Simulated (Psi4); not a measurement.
# CdF2 (SMILES [F][Cd][F]): HF/def2-TZVP (core potential, sweep point 3)

What is the vertical electron affinity of CdF2 at HF/def2-TZVP (core potential, sweep point 3)? Input form: a Python script.

The results are computed with Psi4 1.11.

## Step 1: Starting point

CdF2 has 3 atoms, charge 0, and is taken as a singlet. As SMILES, `[F][Cd][F]`. Geometry: a GFN1-xTB relaxation, a rough one for these elements and not checked as a minimum.

Bond lengths: Cd1–F2 1.843 Å, Cd1–F3 1.842 Å. Angles: F2–Cd1–F3 178.8°.

## Step 2: A single-point energy at HF/def2-TZVP (core potential, sweep point 3)

The input, cdf2.py:

```python
import psi4

psi4.set_memory(1600000000)
psi4.set_num_threads(1)
psi4.set_output_file('run.log', False)

molecule = psi4.geometry("""
0 1
Cd    -0.011520    -0.006620    -0.000540
F     -0.010940    -0.017380     1.842440
F      0.022460     0.024010    -1.841900
symmetry c1
""")

psi4.set_options({
    'puream': True,
    'scf_type': 'pk',
})

e_tot, wfn = psi4.energy('scf/def2-TZVP', molecule=molecule, return_wfn=True)
print('E =', round(e_tot, 9))
for k, v in sorted(psi4.core.scalar_variables().items()):
    print(f'{k:45s} {v:18.10f}')
```

Launch:

```bash
python cdf2.py
```

run.log (excerpt; [...] marks lines left out):

```text
[...]
    !!!  WARNING: ECP capability is in beta. Please check occupations closely.  !!!
[...]
  Running in c1 symmetry.
[...]
  Nuclear repulsion =  115.028609430506620
[...]
  Multiplicity = 1
[...]
  Nalpha       = 19
  Nbeta        = 19
[...]
    Number of basis functions: 102
[...]
   @RHF iter   1:  -365.68509040997674   -1.25111e+00   6.37982e-03 DIIS/ADIIS
[...]
   @RHF iter   8:  -365.84743972308502   -1.31393e-07   7.34390e-07 DIIS
[...]
    Orbital Energies [Eh]
    ---------------------
    Doubly Occupied:
       1A    -26.215049     2A    -26.214895     3A     -4.875316
       4A     -3.246132     5A     -3.246131     6A     -3.242122
       7A     -1.499818     8A     -1.484717     9A     -0.819042
      10A     -0.811689    11A     -0.811681    12A     -0.799773
      13A     -0.799773    14A     -0.585846    15A     -0.585834
      16A     -0.583292    17A     -0.555891    18A     -0.555876
      19A     -0.546650
[...]
  @RHF Final Energy:  -365.84743972308502
   => Energetics <=
    Nuclear Repulsion Energy =            115.0286094305066200
    One-Electron Energy =                -806.7929471950260449
    Two-Electron Energy =                 325.9168980414343650
    Total Energy =                       -365.8474397230850172
[...]
 Multipole Moments:
 ------------------------------------------------------------------------------------
     Multipole            Electronic (a.u.)      Nuclear  (a.u.)        Total (a.u.)
 ------------------------------------------------------------------------------------
 L = 1.  Multiply by 2.5417464519 to convert [e a0] to [Debye]
 Dipole X            :          0.3667367           -0.3199634            0.0467734
 Dipole Y            :         -0.0156749            0.0130026           -0.0026723
 Dipole Z            :          0.0000000            0.0000000            0.0000000
 Magnitude           :                                                    0.0468496
[...]
```

On the terminal:

```text
E = -365.847439723
CURRENT ENERGY                                   -365.8474397231
CURRENT REFERENCE ENERGY                         -365.8474397231
DD SOLVATION ENERGY                                 0.0000000000
HF KINETIC ENERGY                                 263.9003444914
HF POTENTIAL ENERGY                              -629.7477842145
HF TOTAL ENERGY                                  -365.8474397231
HF VIRIAL RATIO                                     2.3863090646
NUCLEAR REPULSION ENERGY                          115.0286094305
ONE-ELECTRON ENERGY                              -806.7929471950
PCM POLARIZATION ENERGY                             0.0000000000
PE ENERGY                                           0.0000000000
SCF ITERATION ENERGY                             -365.8474397231
SCF ITERATIONS                                      8.0000000000
SCF TOTAL ENERGY                                 -365.8474397231
TWO-ELECTRON ENERGY                               325.9168980414
```

Wall time 2 s (1 thread of AMD EPYC 9R45 (Zen 5), shared host); peak memory 0.4 GiB.

## Step 3: The doublet anion

The input, calc.py:

```python
import psi4

psi4.set_memory(1600000000)
psi4.set_num_threads(1)
psi4.core.set_output_file('cdf2.out', False)

molecule = psi4.geometry("""
-1 2
Cd    -0.011520    -0.006620    -0.000540
F     -0.010940    -0.017380     1.842440
F      0.022460     0.024010    -1.841900
units angstrom
symmetry c1
""")

psi4.set_options({
    'basis': 'def2-TZVP',
    'reference': 'uhf',
    'puream': True,
    'scf_type': 'pk',
    'maxiter': 150,
})

result, w = psi4.energy('hf', molecule=molecule, return_wfn=True)
print('E =', round(result, 9))
```

Launch:

```bash
python calc.py
```

cdf2.out (excerpt; [...] marks lines left out):

```text
[...]
    !!!  WARNING: ECP capability is in beta. Please check occupations closely.  !!!
[...]
  Running in c1 symmetry.
[...]
  Nuclear repulsion =  115.028609430506620
[...]
  Multiplicity = 2
[...]
  Nalpha       = 20
  Nbeta        = 19
[...]
    Number of basis functions: 102
[...]
   @UHF iter   1:  -365.64386425418132   -1.20988e+00   6.71561e-03 DIIS/ADIIS
[...]
   @UHF iter  13:  -365.81683866521632   -1.70804e-07   3.06753e-07 DIIS
[...]
   @S^2 Observed:                7.541408291E-01
[...]
    Orbital Energies [Eh]
    ---------------------
    Alpha Occupied:
       1A    -25.988015     2A    -25.987850     3A     -4.616484
       4A     -2.986592     5A     -2.986565     6A     -2.986446
       7A     -1.286083     8A     -1.272252     9A     -0.595222
      10A     -0.555319    11A     -0.555290    12A     -0.539989
      13A     -0.539989    14A     -0.389471    15A     -0.365166
      16A     -0.365108    17A     -0.333234    18A     -0.330101
      19A     -0.330092    20A      0.022858
    Alpha Virtual:
      21A      0.221120    22A      0.221219    23A      0.306956
      24A      0.460956    25A      0.536594    26A      0.536611
[...]
  @UHF Final Energy:  -365.81683866521632
   => Energetics <=
    Nuclear Repulsion Energy =            115.0286094305066200
    One-Electron Energy =                -815.8973733730146023
    Two-Electron Energy =                 335.0519252772916161
    Total Energy =                       -365.8168386652163235
  UHF NO Occupations:
  HONO-2 :   18  A 1.9992337
  HONO-1 :   19  A 1.9992151
[...]
 Multipole Moments:
 ------------------------------------------------------------------------------------
     Multipole            Electronic (a.u.)      Nuclear  (a.u.)        Total (a.u.)
 ------------------------------------------------------------------------------------
 L = 1.  Multiply by 2.5417464519 to convert [e a0] to [Debye]
 Dipole X            :          0.0282313           -0.3199634           -0.2917320
 Dipole Y            :         -0.0112017            0.0130026            0.0018009
 Dipole Z            :         -0.0000004            0.0000000           -0.0000004
 Magnitude           :                                                    0.2917376
[...]
```

Standard output:

```text
E = -365.816838665
```

Run time: 2.5 s. Hardware: 1 thread of AMD EPYC 9R45 (Zen 5), shared host; peak memory 0.4 GiB.

## Step 4: Outcome

Level: HF/def2-TZVP (core potential, sweep point 3).

```
                                         quantity          value
                       singlet CdF2: total energy  -365.84744 Eh
                      singlet CdF2: dipole moment         0.12 D
                        singlet CdF2: HOMO energy      -14.88 eV
                        singlet CdF2: LUMO energy        1.03 eV
                      singlet CdF2: HOMO–LUMO gap       15.91 eV
                      doublet anion: total energy  -365.81684 Eh
doublet anion: HOMO energy (highest over α and β)        0.62 eV
 doublet anion: LUMO energy (lowest over α and β)        6.02 eV
                              doublet anion: ⟨S²⟩          0.754
vertical electron affinity (to the doublet anion)      -0.833 eV
```

What this shows: The anion lies 0.83 eV (80.3 kJ/mol) above the neutral: the electron isn't bound at this level, and such a value depends on the basis. Without diffuse functions anions come out too high. Hartree–Fock misses the correlation that binds many anions. The HOMO (doublet anion) lies at positive energy, 0.62 eV: the electron is unbound at this level or held by a compact basis; values depend on the basis.
